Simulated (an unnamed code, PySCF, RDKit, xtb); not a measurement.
**Isomers of ZrH2S2F2, a sample narrowed down**

Which of a sample of isomers of ZrH2S2F2 is the most stable in the gas at 298.15 K, and what are its properties? The sample is small against all isomers, and the most stable one of this formula need not be in it. One structure proposed beforehand is put among the starts (marked given), to see whether the search confirms or beats it.

The funnel: GFN2-xTB relaxations, single points with a density functional, relaxations at PBE0-D4/def2-SVP, harmonic vibrations, and a last energy at a higher level. All values are calculated.

3 further runs of the same task are left out: 2 for a known fault of the program, 1 set aside as unsound or not needed.

## 1. Candidates

Isomers were drawn by moving bonds and hydrogen atoms under normal valences; this is a sample, not all of them. O–O, O–halogen and N–halogen bonds and N–N–N chains are not drawn. That gives 1 candidate.

```csv
label,SMILES,spin
c137,[F][Zr]([F])([SH])[SH],singlet
```

Candidates are built by distance geometry, with a force field where one applies, in up to four conformers (letters a to d). 4 more come from a given structure, shaken or with two atoms exchanged.

## 2. First filter: tight binding

All 8 starts are relaxed the same way. One of them, c121 (given structure shaken), in full:

Input file start.xyz:

```xyz
7
c121
F     -0.120051    -0.909191    -0.138904
F      1.125869    -0.426921     1.302110
S     -1.366796    -0.236827     0.700268
S      1.531525    -0.035509    -0.856623
Zr     0.068611    -0.826179     0.575409
H     -1.371228     1.334014     0.676123
H      0.609182     1.521315    -1.496275
```

The run is started by

```bash
xtb start.xyz --gfn 2 --opt
```

The log of the run, shortened:

```text
* xtb version 6.7.1
[...]
          :  # basis functions                  40          :
[...]
          :  # electrons                        32          :
[...]
          :  Hamiltonian                  GFN2-xTB          :
[...]
          :  net charge                          0          :
          :  unpaired electrons                  0          :
[...]
   *** convergence criteria satisfied after 13 iterations ***
[...]
   *** GEOMETRY OPTIMIZATION CONVERGED AFTER 32 ITERATIONS ***
[...]
   *** convergence criteria satisfied after 3 iterations ***
[...]
         ::                     SUMMARY                     ::
         :::::::::::::::::::::::::::::::::::::::::::::::::::::
         :: total energy             -18.810034137724 Eh    ::
         :: gradient norm              0.000730187136 Eh/a0 ::
         :: HOMO-LUMO gap              2.177809379785 eV    ::
         ::.................................................::
         :: SCC energy               -18.870710156331 Eh    ::
         :: -> isotropic ES            0.077661146176 Eh    ::
         :: -> anisotropic ES         -0.005403635751 Eh    ::
         :: -> anisotropic XC         -0.002463260747 Eh    ::
         :: -> dispersion             -0.004311601627 Eh    ::
         :: repulsion energy           0.060676018607 Eh    ::
         :: add. restraining           0.000000000000 Eh    ::
         :: total charge               0.000000000000 e     ::
         :::::::::::::::::::::::::::::::::::::::::::::::::::::
[...]
        16        2.0000           -0.4067171             -11.0673 (HOMO)
        17                         -0.3266841              -8.8895 (LUMO)
[...]
     #   Z          covCN         q      C6AA      α(0)
     1   9 F        0.641    -0.443    14.101     4.432
     2   9 F        0.641    -0.434    13.994     4.415
     3  16 S        1.726    -0.361   156.861    21.082
     4  16 S        1.726    -0.370   157.282    21.110
     5  40 Zr       2.898     1.222    98.942    23.934
     6   1 H        0.927     0.191     1.146     1.674
     7   1 H        0.925     0.196     1.121     1.655
[...]
     #   Z sym  total        # sym  WBO       # sym  WBO       # sym  WBO
 ---------------------------------------------------------------------------
     1   9 F    0.974 --     5 Zr   0.871
     2   9 F    0.988 --     5 Zr   0.882
     3  16 S    2.223 --     5 Zr   1.165     6 H    0.912
     4  16 S    2.226 --     5 Zr   1.164     7 H    0.916
     5  40 Zr   4.167 --     3 S    1.165     4 S    1.164     2 F    0.882
                             1 F    0.871
     6   1 H    0.964 --     3 S    0.912
     7   1 H    0.962 --     4 S    0.916
 ---------------------------------------------------------------------------
[...]
molecular dipole:
                 x           y           z       tot (Debye)
 q only:       -0.278       0.370      -0.648
   full:        0.011      -0.790      -0.724       2.724
molecular quadrupole (traceless):
[...]
          | TOTAL ENERGY              -18.810034137724 Eh   |
          | GRADIENT NORM               0.000730187136 Eh/α |
          | HOMO-LUMO GAP               2.177809379785 eV   |
           -------------------------------------------------
[...]
```

## 3. The minima found

7 of the 8 relaxations converged. 7 distinct structures remain:

```csv
label,start,SMILES after,spin,energy (kcal/mol)
c137a,given,[F][Zr]([F])([SH])[SH],singlet,0.0
c137d,drawn,[F][Zr]([F])([SH])[SH],singlet,0.3
c121,altered,[F][Zr]([F])([SH])[SH],singlet,0.5
c137c,drawn,[F][Zr]([F])([SH])[SH],singlet,0.5
c137b,drawn,[F][Zr]([F])([SH])[SH],singlet,0.6
c914,altered,[F][Zr]([F])([SH])[SH],singlet,0.7
c054,altered,[F][Zr]([F])([SH])[SH],triplet,64.2
```

GFN2-xTB has no spin polarisation, so it can't rank spin states and is rough for open shells.

## 4. Second filter: single points

A choice of the minima (the low ones first, few conformers of a pattern, up to a cap) and the lowest that fell apart get a single point at r2SCAN-D4/def2-SVP on the tight-binding geometry, and one at HF/STO-3G for comparison. Within 30 kcal/mol but not screened, among others: c121, c137c, c137b, c914. The first, c137a:

Input file input.yaml:

```yaml
crystal:
  periodic: [false, false, false]
  atoms:
    - {symbol: F, position_ang: [-0.254340, -1.875983, -0.914731]}
    - {symbol: F, position_ang: [0.990270, -0.403513, 1.780144]}
    - {symbol: S, position_ang: [-1.929950, 0.735674, 0.726311]}
    - {symbol: S, position_ang: [1.363939, 0.968648, -1.417187]}
    - {symbol: Zr, position_ang: [0.130828, -0.425162, 0.151894]}
    - {symbol: H, position_ang: [-1.584688, 0.892469, 2.013767]}
    - {symbol: H, position_ang: [1.345141, 0.039867, -2.385897]}
basis:
  gaussian: {orbitals: def2-SVP}
hamiltonian: {xc: {name: r2SCAN}, dispersion: d4}
scf: {lower_state_search: "off"}
output: {orbitals: {seedname: orbitals}}
```

The run is started by

```bash
dft run input.yaml --threads 2 --pin off --max-ram 5220MiB --events-out events.jsonl --progress --plain --runs-dir runs
```

The log of the run, shortened:

```text
Warning: RAYON_NUM_THREADS=2 ignored (pool sized by the plan → 2); use --threads N
Functional definition: r2SCAN
  name "r2SCAN"
[...]
1100 factors; their error is unknown
[...]
mean field -28410.69497485 eV, -1044.0737828649 hartree, gradient 7.4e-6 eV, S^2 0.000000; 0 other end points of the search recorded, 0 dependent functions left out
reference -28410.69500367 eV, -1044.0737839241 hartree; 32, 32 occupied and 73, 73 virtual orbitals, 1100 factors
Total energy: -28410.74101332 eV, -1044.0754747475 hartree
Checks for a lower state left out: stability, starts, cluster_reference, orbital_swaps, neighbouring_geometries, increment
```

It took 1.6 s on 2 threads of Oxide Virtual Turin-like (Zen 5), shared host; peak memory 0.15 GiB.

Relative energies in kcal/mol, each column from its lowest structure that stays in one piece:

```csv
label,SMILES,spin,GFN2-xTB,HF/STO-3G,r2SCAN-D4/def2-SVP
c137a,[F][Zr]([F])([SH])[SH],singlet,0.0,0.0,0.0
c137d,[F][Zr]([F])([SH])[SH],singlet,0.3,1.8,1.9
c054,[F][Zr]([F])([SH])[SH],triplet,64.2,99.8,87.2
```

## 5. Refinement at PBE0-D4/def2-SVP

3 candidates are relaxed at PBE0-D4/def2-SVP (chosen among the lowest in one piece, with other spins of them). The first, c137a:

input.yaml: that of step 4 with these lines changed.

```diff
@@ -12,4 +12,4 @@
   gaussian: {orbitals: def2-SVP}
-hamiltonian: {xc: {name: r2SCAN}, dispersion: d4}
+hamiltonian: {xc: pbe0, dispersion: d4}
 scf: {lower_state_search: "off"}
-output: {orbitals: {seedname: orbitals}}
+relax: {f_tol: 0.003}
```

The run is started by

```bash
dft run input.yaml --threads 2 --pin off --max-ram 5220MiB --events-out events.jsonl --progress --plain --runs-dir runs
```

The log of the run, shortened:

```text
Warning: RAYON_NUM_THREADS=2 ignored (pool sized by the plan → 2); use --threads N
[...]
Functional definition: PBE0
  name "PBE0"
[...]
1084 factors; integrals over basis functions are off by at most 2.0e-4 eV
[...]
mean field -28400.45123302 eV, -1043.6973322963 hartree, gradient 5.3e-6 eV, S^2 0.000000; 0 other end points of the search recorded, 0 dependent functions left out
[...]
reference -28400.45129126 eV, -1043.6973344366 hartree; 32, 32 occupied and 73, 73 virtual orbitals, 1084 factors
relax step   1: F+E_penalty+E_count = -28400.62035733 eV  Δ(F+E_penalty+E_count) = +0.000e0 eV  max|allowed force component| = 1.975e0 eV/Å  Δτ_max = 0.0000 Å  (15 SCF iters, accepted)
[...]
relax step   4: F+E_penalty+E_count = -28400.80889065 eV  Δ(F+E_penalty+E_count) = -6.166e-3 eV  max|allowed force component| = 9.205e-2 eV/Å  Δτ_max = 0.0202 Å  (22 SCF iters, accepted)
[...]
relax step  12: F+E_penalty+E_count = -28400.81060269 eV  Δ(F+E_penalty+E_count) = -1.187e-4 eV  max|allowed force component| = 1.157e-3 eV/Å  Δτ_max = 0.0044 Å  (15 SCF iters, accepted)
Total energy: -28400.81066169 eV, -1043.7105410562 hartree
Atom 0 at    -0.232104    -1.960481    -0.788216 Å, force    -0.000375    -0.000644    -0.000014 eV/Å
Atom 1 at     1.043778    -0.535364     1.764274 Å, force     0.000989    -0.000283     0.000811 eV/Å
Atom 2 at    -1.959794     0.812980     0.671896 Å, force    -0.000314     0.000821     0.000654 eV/Å
Atom 3 at     1.382491     1.040893    -1.431930 Å, force    -0.000034     0.000386    -0.001157 eV/Å
Atom 4 at     0.116254    -0.339919     0.125862 Å, force    -0.000331    -0.000807     0.000150 eV/Å
Atom 5 at    -1.588201     0.855290     1.975122 Å, force    -0.000384    -0.000123    -0.000902 eV/Å
Atom 6 at     1.298776     0.058601    -2.362706 Å, force     0.000450     0.000650     0.000458 eV/Å
Dipole moment:     0.035821    -0.114000     0.045284 e Å
Checks for a lower state left out: stability, starts, cluster_reference, orbital_swaps, neighbouring_geometries, increment
```

It took 19 s on 2 threads of Oxide Virtual Turin-like (Zen 5), shared host; peak memory 0.22 GiB.

Energy change by step (eV): 0.0000, -0.1484, -0.1824, -0.1885, -0.1895, -0.1897, -0.1898, -0.1899, -0.1901, -0.1901, -0.1901, -0.1902.

After the run. Bond lengths: F1–Zr5 1.893 Å, F2–Zr5 1.893 Å, S3–Zr5 2.437 Å, S4–Zr5 2.437 Å, S3–H6 1.356 Å, S4–H7 1.356 Å. Angles: F1–Zr5–F2 114.8°, F1–Zr5–S3 110.9°, F1–Zr5–S4 105.8°, F2–Zr5–S3 105.8°, F2–Zr5–S4 110.9°, S3–Zr5–S4 108.5°, Zr5–S3–H6 89.8°, Zr5–S4–H7 89.8°.

## 6. After refinement

```csv
label,spin,r2SCAN-D4/def2-SVP (kcal/mol),"PBE0-D4/def2-SVP, relaxed (kcal/mol)",time
c137d,singlet,1.9,0.0,22 s
c137a,singlet,0.0,0.5,19 s
c054,triplet,87.2,63.0,5.5 min
```

c137d: Bond lengths: F1–Zr5 1.891 Å, F2–Zr5 1.891 Å, S3–Zr5 2.437 Å, S4–Zr5 2.437 Å, S3–H6 1.356 Å, S4–H7 1.356 Å. Angles: F1–Zr5–F2 116.9°, F1–Zr5–S3 110.9°, F1–Zr5–S4 104.9°, F2–Zr5–S3 104.9°, F2–Zr5–S4 110.9°, S3–Zr5–S4 108.3°, Zr5–S3–H6 91.5°, Zr5–S4–H7 91.5°.

c137a: Bond lengths: F1–Zr5 1.893 Å, F2–Zr5 1.893 Å, S3–Zr5 2.437 Å, S4–Zr5 2.437 Å, S3–H6 1.356 Å, S4–H7 1.356 Å. Angles: F1–Zr5–F2 114.8°, F1–Zr5–S3 110.9°, F1–Zr5–S4 105.8°, F2–Zr5–S3 105.8°, F2–Zr5–S4 110.9°, S3–Zr5–S4 108.5°, Zr5–S3–H6 89.8°, Zr5–S4–H7 89.8°.

c054: Bond lengths: F1–Zr5 1.908 Å, F2–Zr5 1.909 Å, S3–Zr5 2.627 Å, S4–Zr5 2.635 Å, S3–H6 1.355 Å, S4–H7 1.354 Å. Angles: F1–Zr5–F2 122.8°, F1–Zr5–S3 123.5°, F1–Zr5–S4 104.9°, F2–Zr5–S3 105.2°, F2–Zr5–S4 123.1°, S3–Zr5–S4 64.9°, Zr5–S3–H6 95.7°, Zr5–S4–H7 95.0°.

## 7. Are they minima? Harmonic frequencies

The lowest few in one piece go on as finalists. Harmonic vibrations at PBE0-D4/def2-SVP test each finalist and give the zero-point energy and the thermal terms. The first, c137a:

Input file input.yaml:

```yaml
crystal:
  periodic: [false, false, false]
  atoms:
    - symbol: F
      position_ang: [-0.232104, -1.960481, -0.788216]
    - symbol: F
      position_ang: [1.043778, -0.535364, 1.764274]
    - symbol: S
      position_ang: [-1.959794, 0.812980, 0.671896]
    - symbol: S
      position_ang: [1.382491, 1.040893, -1.431930]
    - symbol: Zr
      position_ang: [0.116254, -0.339919, 0.125862]
    - symbol: H
      position_ang: [-1.588201, 0.855290, 1.975122]
    - symbol: H
      position_ang: [1.298776, 0.058601, -2.362706]
basis:
  gaussian: {orbitals: def2-SVP}
hamiltonian: {xc: pbe0, dispersion: d4}
scf: {lower_state_search: off}
phonons: {}
```

The run is started by

```bash
dft run input.yaml --threads 2 --pin off --max-ram 5220MiB --events-out events.jsonl --progress --plain --runs-dir runs
```

The log of the run, shortened:

```text
Warning: RAYON_NUM_THREADS=2 ignored (pool sized by the plan → 2); use --threads N
Functional definition: PBE0
  name "PBE0"
[...]
1081 factors; integrals over basis functions are off by at most 2.2e-4 eV
[...]
mean field -28400.64437860 eV, -1043.7044302654 hartree, gradient 4.5e-6 eV, S^2 0.000000; 0 other end points of the search recorded, 0 dependent functions left out
[...]
reference -28400.64443760 eV, -1043.7044324336 hartree; 32, 32 occupied and 73, 73 virtual orbitals, 1081 factors
[...]
1081 factors; integrals over basis functions are off by at most 2.2e-4 eV
mean field -28400.64436849 eV, -1043.7044298940 hartree, gradient 1.3e-6 eV, S^2 0.000000; 0 other end points of the search recorded, 0 dependent functions left out
[...]
reference -28400.64442749 eV, -1043.7044320620 hartree; 32, 32 occupied and 73, 73 virtual orbitals, 1081 factors
[...]
Total energy: -28400.81066050 eV, -1043.7105410126 hartree
Atom 0 at    -0.232104    -1.960481    -0.788216 Å, force    -0.000225    -0.000652    -0.000138 eV/Å
Atom 1 at     1.043778    -0.535364     1.764274 Å, force     0.000884    -0.000239     0.000993 eV/Å
Atom 2 at    -1.959794     0.812980     0.671896 Å, force    -0.000045     0.000870     0.000649 eV/Å
Atom 3 at     1.382491     1.040893    -1.431930 Å, force    -0.000203     0.000392    -0.001160 eV/Å
Atom 4 at     0.116254    -0.339919     0.125862 Å, force    -0.000435    -0.001027     0.000080 eV/Å
Atom 5 at    -1.588201     0.855290     1.975122 Å, force    -0.000450    -0.000013    -0.000790 eV/Å
Atom 6 at     1.298776     0.058601    -2.362706 Å, force     0.000474     0.000670     0.000366 eV/Å
Dipole moment:     0.035822    -0.114001     0.045284 e Å
Vibrations: 54.37 63.01 112.59 125.83 134.98 148.72 190.22 360.68 387.61 494.20 498.14 687.14 711.18 2687.38 2687.52 cm⁻¹, zero-point energy 0.579228 eV
Checks for a lower state left out: stability, starts, cluster_reference, orbital_swaps, neighbouring_geometries, increment
```

Wall time 1.7 min (2 threads of Oxide Virtual Turin-like (Zen 5), shared host); peak memory 0.22 GiB.

## 8. Zero-point energy and free-energy terms

At 298.15 K and 1 atm, ideal gas, rigid rotor and harmonic oscillator:

```csv
label,SMILES,spin,point group,lowest mode (cm⁻¹),zero-point (kcal/mol),G − E (kcal/mol)
c137d,[F][Zr]([F])([SH])[SH],singlet,C2,91,13.5,-8.8
c137a,[F][Zr]([F])([SH])[SH],singlet,C2,54,13.4,-9.5
c054,[F][Zr]([F])([SH])[SH],triplet,C1,47,13.5,-10.1
```

Chiral structures get −RT ln 2 for their mirror image.

## 9. The final energy

Each finalist gets a single point at CCSD(T)/def2-SVP + MP2/def2-TZVPP - MP2/def2-SVP.

c137d, CCSD(T)/def2-SVP:

Input file input.yaml:

```yaml
crystal:
  periodic: [false, false, false]
  atoms:
    - {symbol: F, position_ang: [-2.486438, 0.211544, -0.654347]}
    - {symbol: F, position_ang: [0.348910, -1.162499, 0.024184]}
    - {symbol: S, position_ang: [0.393057, 2.279833, -0.168227]}
    - {symbol: S, position_ang: [-0.294349, -0.020222, -3.305654]}
    - {symbol: Zr, position_ang: [-0.610911, 0.181807, -0.897286]}
    - {symbol: H, position_ang: [-0.495443, 2.998786, -0.897042]}
    - {symbol: H, position_ang: [1.051779, -0.081529, -3.158569]}
basis:
  gaussian: {orbitals: def2-SVP}
correlation: {method: ccsd_t, frozen_orbitals: {Zr: 0, F: 1, H: 0, S: 5}}
```

The run is started by

```bash
dft run input.yaml --threads 2 --pin off --max-ram 5220MiB --events-out events.jsonl --progress --plain --runs-dir runs
```

The log of the run, shortened:

```text
Warning: RAYON_NUM_THREADS=2 ignored (pool sized by the plan → 2); use --threads N
Functional definition: HF
  name "HF"
[...]
1006 factors; integrals over basis functions are off by at most 1.3e-3 eV
[...]
mean field -28340.25318754 eV, -1041.4850949284 hartree, gradient 1.8e-6 eV, S^2 0.000000; 0 other end points of the search recorded, 0 dependent functions left out
12 core orbitals not correlated: weight in the atoms' cores, before any rotation towards them, 1.000 or more for the frozen orbitals, at most 0.000 for the correlated occupied ones
reference -28340.25318754 eV, -1041.4850949284 hartree; 20, 20 occupied and 73, 73 virtual orbitals, 1006 factors
second order -24.03714981 eV of doubles, -0.00000000 eV of singles
cycle   1  -23.91472253 eV  change    1.2e-1 eV  update   1.7e-1
[...]
cycle  10  -24.76970424 eV  change   -2.6e-5 eV  update   2.1e-5
perturbative correction -0.76142788 eV, -0.0279819585 hartree
Total energy: -28365.78431965 eV, -1042.4233467281 hartree
```

Run time: 13 s. Hardware: 2 threads of Oxide Virtual Turin-like (Zen 5), shared host; peak memory 0.51 GiB.

## 10. c137d at MP2/def2-TZVPP

Input file input.yaml:

```yaml
crystal:
  periodic: [false, false, false]
  atoms:
    - symbol: F
      position_ang: [-2.486438, 0.211544, -0.654347]
    - symbol: F
      position_ang: [0.348910, -1.162499, 0.024184]
    - symbol: S
      position_ang: [0.393057, 2.279833, -0.168227]
    - symbol: S
      position_ang: [-0.294349, -0.020222, -3.305654]
    - symbol: Zr
      position_ang: [-0.610911, 0.181807, -0.897286]
    - symbol: H
      position_ang: [-0.495443, 2.998786, -0.897042]
    - symbol: H
      position_ang: [1.051779, -0.081529, -3.158569]
basis:
  gaussian:
    orbitals: def2-TZVPP
magnetization:
  spin_polarized: false
  initial_magnetization: 0
correlation:
  method: mp2
  frozen_orbitals: {Zr: 0, F: 1, H: 0, S: 5}
```

The run is started by

```bash
dft run input.yaml --threads 2 --pin off --max-ram 5220MiB --events-out events.jsonl --progress --plain --runs-dir runs
```

The log of the run:

```text
Warning: RAYON_NUM_THREADS=2 ignored (pool sized by the plan → 2); use --threads N
Functional definition: HF
  name "HF"
  exchange = exact_x
  correlation = 0
1426 factors; integrals over basis functions are off by at most 1.1e-3 eV
mean field evaluation 1: about -28349.6947 eV, gradient 5.1e1 eV
mean field evaluation 2: about -28349.8790 eV, gradient 5.1e1 eV
mean field evaluation 4: about -28354.9636 eV, gradient 3.0e0 eV
mean field evaluation 8: about -28355.0465 eV, gradient 3.7e-1 eV
mean field evaluation 16: about -28355.0477 eV, gradient 1.6e-6 eV
mean field -28355.04770490 eV, -1042.0287834135 hartree, gradient 1.6e-6 eV, S^2 0.000000; 0 other end points of the search recorded, 0 dependent functions left out
12 core orbitals not correlated: weight in the atoms' cores, before any rotation towards them, 1.000 or more for the frozen orbitals, at most 0.000 for the correlated occupied ones
reference -28355.04770490 eV, -1042.0287834135 hartree; 20, 20 occupied and 198, 198 virtual orbitals, 1426 factors
second order -32.82549014 eV of doubles, -0.00000000 eV of singles
Total energy: -28387.87319504 eV, -1043.2350979261 hartree
```

It took 5.7 s on 2 threads of Oxide Virtual Turin-like (Zen 5), shared host; peak memory 0.55 GiB.

## 11. c137a at CCSD(T)/def2-SVP

Input file input.yaml:

```yaml
crystal:
  periodic: [false, false, false]
  atoms:
    - {symbol: F, position_ang: [-0.232104, -1.960481, -0.788216]}
    - {symbol: F, position_ang: [1.043778, -0.535364, 1.764274]}
    - {symbol: S, position_ang: [-1.959794, 0.812980, 0.671896]}
    - {symbol: S, position_ang: [1.382491, 1.040893, -1.431930]}
    - {symbol: Zr, position_ang: [0.116254, -0.339919, 0.125862]}
    - {symbol: H, position_ang: [-1.588201, 0.855290, 1.975122]}
    - {symbol: H, position_ang: [1.298776, 0.058601, -2.362706]}
basis:
  gaussian:
    orbitals: def2-SVP
total_charge: 0
correlation:
  method: ccsd_t
  frozen_orbitals: {Zr: 0, F: 1, H: 0, S: 5}
```

The run is started by

```bash
dft run input.yaml --threads 2 --pin off --max-ram 5220MiB --events-out events.jsonl --progress --plain --runs-dir runs
```

The log of the run, shortened:

```text
Warning: RAYON_NUM_THREADS=2 ignored (pool sized by the plan → 2); use --threads N
Functional definition: HF
  name "HF"
[...]
1006 factors; integrals over basis functions are off by at most 1.3e-3 eV
[...]
mean field -28340.23093876 eV, -1041.4842773008 hartree, gradient 2.4e-6 eV, S^2 0.000000; 0 other end points of the search recorded, 0 dependent functions left out
12 core orbitals not correlated: weight in the atoms' cores, before any rotation towards them, 1.000 or more for the frozen orbitals, at most 0.000 for the correlated occupied ones
reference -28340.23093876 eV, -1041.4842773008 hartree; 20, 20 occupied and 73, 73 virtual orbitals, 1006 factors
second order -24.04989691 eV of doubles, -0.00000000 eV of singles
cycle   1  -23.93045968 eV  change    1.2e-1 eV  update   1.7e-1
[...]
cycle  10  -24.78215327 eV  change   -2.5e-5 eV  update   2.0e-5
perturbative correction -0.76134773 eV, -0.0279790131 hartree
Total energy: -28365.77443976 eV, -1042.4229836487 hartree
```

Wall time 11 s (2 threads of Oxide Virtual Turin-like (Zen 5), shared host); peak memory 0.52 GiB.

(Continued in part 2 of 2.)
